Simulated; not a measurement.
# Cd2SeS: what a guessed cell relaxes into

Where does this trial cell of Cd2SeS go when cell and atoms are let free?

Computed with an electronic-structure code (DFT PBE, scalar-relativistic, plane waves, PAW, unless a step's input says otherwise).

**1. Starting point**

It takes space group P4/mmm (No. 123, tetragonal). The conventional cell has a = 4.825 Å, b = 4.825 Å, c = 4.632 Å, α = 90.00°, β = 90.00°, γ = 90.00°. Around Cd (site symmetry mmm) lie 2 Se at 2.41 Å and 4 S at 3.34 Å. Se (site symmetry 4/mmm) is surrounded by 4 Cd at 2.41 Å. S (site symmetry 4/mmm) is surrounded by 8 Cd at 3.34 Å.

Coordinates:

```cif
data_structure
_symmetry_space_group_name_H-M 'P4/mmm'
_symmetry_Int_Tables_number 123
_cell_length_a 4.8254
_cell_length_b 4.8254
_cell_length_c 4.6316
_cell_angle_alpha 90.000
_cell_angle_beta 90.000
_cell_angle_gamma 90.000
_cell_volume 107.84
loop_
_atom_site_label
_atom_site_type_symbol
_atom_site_symmetry_multiplicity
_atom_site_Wyckoff_symbol
_atom_site_fract_x
_atom_site_fract_y
_atom_site_fract_z
_atom_site_occupancy
Cd1 Cd 2 f 0.50000 0.00000 0.00000 1
Se1 Se 1 a 0.00000 0.00000 0.00000 1
S1 S 1 d 0.50000 0.50000 0.50000 1
```

Recipe of the guess: random cell by space group and Wyckoff sites (P4/mmm, No. 123). The dimensions are guesses.

**2. The guess as it stands, on a coarse mesh**

input.yaml reads:

```yaml
crystal:
  lattice:
    - [4.82539852, 0.0, 0.0]
    - [0.0, 4.82539852, 0.0]
    - [0.0, 0.0, 4.63155321]
  atoms:
    - { symbol: Cd, position: [0.5, 0.0, 0.0] }
    - { symbol: Cd, position: [0.0, 0.5, 0.0] }
    - { symbol: Se, position: [0.0, 0.0, 0.0] }
    - { symbol: S, position: [0.5, 0.5, 0.5] }
basis:
  ecutwfc: 420
kpoints:
  mp_grid: { grid: [4, 4, 4] }
hamiltonian:
  xc: pbe
scf:
  occupations: { method: gaussian, width: 0.1 }
  lower_state_search: "off"
output:
  forces: true
  stress: true
  eigenvalues: true
```

The run is started by

```bash
$ dft run input.yaml --threads 1 --pin off --max-ram 2560MiB --backend cpu --events-out ev --progress --plain --runs-dir out
```

Log, shortened:

```text
Warning: RAYON_NUM_THREADS=1 ignored (pool sized by the plan → 1); use --threads N
[...]
Pseudopotentials: kind: paw
Pseudopotential: Cd, paw, valence charge 20, recommended cutoff 420 eV (normal), Cd.paw
Pseudopotential: Se, paw, valence charge 16, recommended cutoff 420 eV (normal), Se.paw
Pseudopotential: S, paw, valence charge 6, recommended cutoff 420 eV (normal), S.paw
Functional definition: PBE
[...]
Crystal: 4 atoms, lattice volume = 107.843 Å³
Basis set: ecut = 420 eV, 2091 PW (Γ), exchange–correlation on 72×72×64 points (8 copies of the dense FFT grid, shifted against one another)
Bands: 38, of which v1, the nominal top of the filled ones, is band 31 counted from 1 (30 counted from 0)
Symmetry: 16 space group operations
[...]
SCF converged after 8 iterations
Free energy (F): -22879.282411 eV
[...]
E sigma→0 (E₀):  -22879.280467 eV
Entropy (-TS):   -0.003888 eV (-0.972 meV/atom)
Fermi energy:    7.152321 eV
[...]
--- Forces (eV/Å), atoms counted from 1 ---
  atom   1  Cd     0.00000000     0.00000000     0.00000000
  atom   2  Cd     0.00000000    -0.00000000     0.00000000
  atom   3  Se     0.00000000     0.00000000     0.00000000
  atom   4  S     -0.00000000    -0.00000000     0.00000000
[...]
--- Stress (GPa, compression-positive) ---
       11.162437       0.000000       0.000000
        0.000000      11.162437       0.000000
        0.000000       0.000000      -9.058425
  P = ⅓ Tr σ = 4.4221 GPa (44.221 kbar)
--- Band table (eV; the first three rows and the last of 18) ---
[...]
```

Run time: 2.5 s. Hardware: 1 thread of Intel Xeon 6975P-C (Granite Rapids), shared host; peak memory 0.45 GiB.

Read-out: pressure 4.4 GPa, largest force 0.00 eV/Å, gap on this mesh none (metal). A cheap, loose relaxation comes first.

[end of part 1 of 4]
